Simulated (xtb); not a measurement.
**GFN1-xTB run of Ge2SiH7Cl (SMILES [Cl][GeH2][SiH2][GeH3])**

Aim: the energy change on altering one bond length of Ge2SiH7Cl at GFN1-xTB, from 2 runs. 

Program for the calculation: xtb 6.7.1.

10 further runs of the same task are left out: 10 set aside as unsound or not needed.

### Step 1. The molecule

The species is Ge2SiH7Cl (11 atoms), meant as a singlet with charge 0. As SMILES, `[Cl][GeH2][SiH2][GeH3]`. The shape comes from GFN2-xTB, which is rough for such elements, and wasn't checked as a minimum. This is one conformer, not always the lowest.

Bond lengths: Cl1–Ge2 2.114 Å, Ge2–Si3 2.359 Å, Si3–Ge4 2.337 Å, Ge2–H5 1.526 Å, Ge2–H6 1.526 Å, Si3–H7 1.466 Å, Si3–H8 1.466 Å, Ge4–H9 1.497 Å, Ge4–H10 1.499 Å, Ge4–H11 1.500 Å. Some angles: Cl1–Ge2–Si3 112.7°, Ge2–Si3–Ge4 111.3°, Cl1–Ge2–H5 104.0°, Cl1–Ge2–H6 104.2°, Si3–Ge2–H5 116.5°, Si3–Ge2–H6 115.7°, Ge2–Si3–H7 107.6°, Ge2–Si3–H8 109.2°, Ge4–Si3–H7 110.5°, Ge4–Si3–H8 110.8°.

### Step 2. Energy and forces at GFN1-xTB

mol.coord reads:

```
$coord
     -4.126254787643      3.914416489072      1.015784483770  cl
     -0.183454612179      3.405758908107      1.411001805474  ge
      1.002518606375     -0.892158600697      1.419335497684  si
     -0.203712476235     -2.897195813448     -2.325818222406  ge
      0.944031582818      5.048837978946     -0.674216486744  h
      0.484771442750      4.891990710602      3.791281934792  h
      3.751257535472     -1.003028832429      1.738812596313  h
     -0.133452458921     -2.144461206225      3.613761062644  h
     -2.981590982173     -2.890373902138     -2.860270564972  h
      0.935886863221     -1.795693352664     -4.674521028181  h
      0.509999286514     -5.638054584605     -2.455169975636  h
$end
```

Started as:

```bash
$ xtb mol.coord --grad --gfn 1 --json --parallel 1 > out.txt 2> xtb.err
```

The program printed:

```text
* xtb version 6.7.1
[...]
          :  # basis functions                  54          :
[...]
          :  # electrons                        26          :
[...]
          :  Hamiltonian                  GFN1-xTB          :
[...]
          :  net charge                          0          :
          :  unpaired electrons                  0          :
[...]
   *** convergence criteria satisfied after 12 iterations ***
[...]
         ::                     SUMMARY                     ::
         :::::::::::::::::::::::::::::::::::::::::::::::::::::
         :: total energy             -13.256533911846 Eh    ::
         :: gradient norm              0.029743459813 Eh/a0 ::
         :: HOMO-LUMO gap              4.124553023256 eV    ::
         ::.................................................::
         :: SCC energy               -13.327189139957 Eh    ::
         :: -> electrostatic           0.033639442202 Eh    ::
         :: repulsion energy           0.075239584468 Eh    ::
         :: dispersion energy         -0.004584356358 Eh    ::
         :: halogen bond corr.         0.000000000000 Eh    ::
         :: add. restraining           0.000000000000 Eh    ::
         :: total charge              -0.000000000000 e     ::
         :::::::::::::::::::::::::::::::::::::::::::::::::::::
[...]
        13        2.0000           -0.4310575             -11.7297 (HOMO)
        14                         -0.2794829              -7.6051 (LUMO)
[...]
     #   Z sym  total        # sym  WBO       # sym  WBO       # sym  WBO
 ---------------------------------------------------------------------------
     1  17      1.477 --     2      1.352
     2  32      4.249 --     1      1.352     3      0.899     6      0.893
                             5      0.893
     3  14      3.943 --     4      1.010     2      0.899     7      0.854
                             8      0.844
     4  32      4.007 --     3      1.010     9      0.902    10      0.900
                            11      0.899
     5   1      0.996 --     2      0.893
     6   1      0.994 --     2      0.893
     7   1      0.993 --     3      0.854
     8   1      0.994 --     3      0.844
     9   1      0.995 --     4      0.902
    10   1      0.995 --     4      0.900
[...]
          | TOTAL ENERGY              -13.256533911846 Eh   |
          | GRADIENT NORM               0.029743459813 Eh/α |
          | HOMO-LUMO GAP               4.124553023256 eV   |
           -------------------------------------------------
[...]
```

Standard error:

```text
normal termination of xtb
```

Wall time 0.048 s (1 thread of Arm Neoverse N1, shared host).

### Step 3. The distorted shape, same level

input.xyz reads:

```xyz
11
ClGe2H7Si
Cl    -2.466414     1.442222    -0.470164
Ge    -0.379974     1.173052    -0.261024
Si     0.247616    -1.101308    -0.256614
Ge    -0.390694    -2.162328    -2.238464
H      0.216666     2.042532    -1.364474
H      0.256530     2.588730     2.006260
H      1.702186    -1.159978    -0.087554
H     -0.353514    -1.763998     0.904626
H     -1.860684    -2.158718    -2.521284
H      0.212356    -1.579438    -3.481344
H     -0.013014    -3.612728    -2.306914
```

Started as:

```bash
$ xtb input.xyz --json --gfn 1 --grad --parallel 1 > run.log
```

The program printed:

```text
* xtb version 6.7.1
[...]
          :  # basis functions                  54          :
[...]
          :  # electrons                        26          :
[...]
          :  Hamiltonian                  GFN1-xTB          :
[...]
          :  net charge                          0          :
          :  unpaired electrons                  0          :
[...]
   *** convergence criteria satisfied after 12 iterations ***
[...]
         ::                     SUMMARY                     ::
         :::::::::::::::::::::::::::::::::::::::::::::::::::::
         :: total energy             -13.164639464746 Eh    ::
         :: gradient norm              0.046427355369 Eh/a0 ::
         :: HOMO-LUMO gap              1.654782157002 eV    ::
         ::.................................................::
         :: SCC energy               -13.229095090159 Eh    ::
         :: -> electrostatic           0.032363804247 Eh    ::
         :: repulsion energy           0.069264399836 Eh    ::
         :: dispersion energy         -0.004808774423 Eh    ::
         :: halogen bond corr.         0.000000000000 Eh    ::
         :: add. restraining           0.000000000000 Eh    ::
         :: total charge               0.000000000000 e     ::
         :::::::::::::::::::::::::::::::::::::::::::::::::::::
[...]
        13        2.0000           -0.3994824             -10.8705 (HOMO)
        14                         -0.3386703              -9.2157 (LUMO)
[...]
     #   Z sym  total        # sym  WBO       # sym  WBO       # sym  WBO
 ---------------------------------------------------------------------------
     1  17      1.486 --     2      1.342
     2  32      4.056 --     1      1.342     5      0.887     3      0.863
                             6      0.777
     3  14      3.967 --     4      0.999     2      0.863     7      0.858
                             8      0.851     6      0.109
     4  32      3.991 --     3      0.999     9      0.904    10      0.904
                            11      0.892
     5   1      1.001 --     2      0.887
     6   1      0.932 --     2      0.777     3      0.109
     7   1      0.993 --     3      0.858
     8   1      0.994 --     3      0.851
     9   1      0.994 --     4      0.904
    10   1      0.995 --     4      0.904
[...]
          | TOTAL ENERGY              -13.164639464746 Eh   |
          | GRADIENT NORM               0.046427355369 Eh/α |
          | HOMO-LUMO GAP               1.654782157002 eV   |
           -------------------------------------------------
[...]
```

Standard error:

```text
normal termination of xtb
```

It took 0.047 s on 1 thread of Arm Neoverse N1, shared host.

### Step 4. What came out

At GFN1-xTB:

| quantity | value |
| --- | --- |
| first shape: total energy | -13.25653 Eh |
| first shape: dipole moment | 2.01 D |
| first shape: HOMO energy | -11.73 eV |
| first shape: LUMO energy | -7.61 eV |
| first shape: HOMO–LUMO gap | 4.12 eV |
| first shape: dispersion energy | -12.04 kJ/mol |
| first shape: largest force on an atom | 1.118 eV/Å |
| distorted shape: total energy | -13.16464 Eh |
| distorted shape: dipole moment | 4.07 D |
| distorted shape: HOMO energy | -10.87 eV |
| distorted shape: LUMO energy | -9.22 eV |
| distorted shape: HOMO–LUMO gap | 1.65 eV |
| distorted shape: dispersion energy | -12.63 kJ/mol |
| distorted shape: largest force on an atom | 1.719 eV/Å |
| energy change with the Ge2–H6 bond stretched from 1.526 to 2.748 Å | 2.501 eV |

In words: With the Ge2–H6 bond stretched from 1.526 to 2.748 Å the energy rises by 2.50 eV (58 kcal/mol). The first shape isn't relaxed at this level, so the change isn't measured from a minimum. The largest force (first shape) is 1.12 eV/Å: the shape isn't a stationary point for this species at this level. Mulliken charges (distorted shape) run from -0.16 on H6 to +0.24 on Ge2.
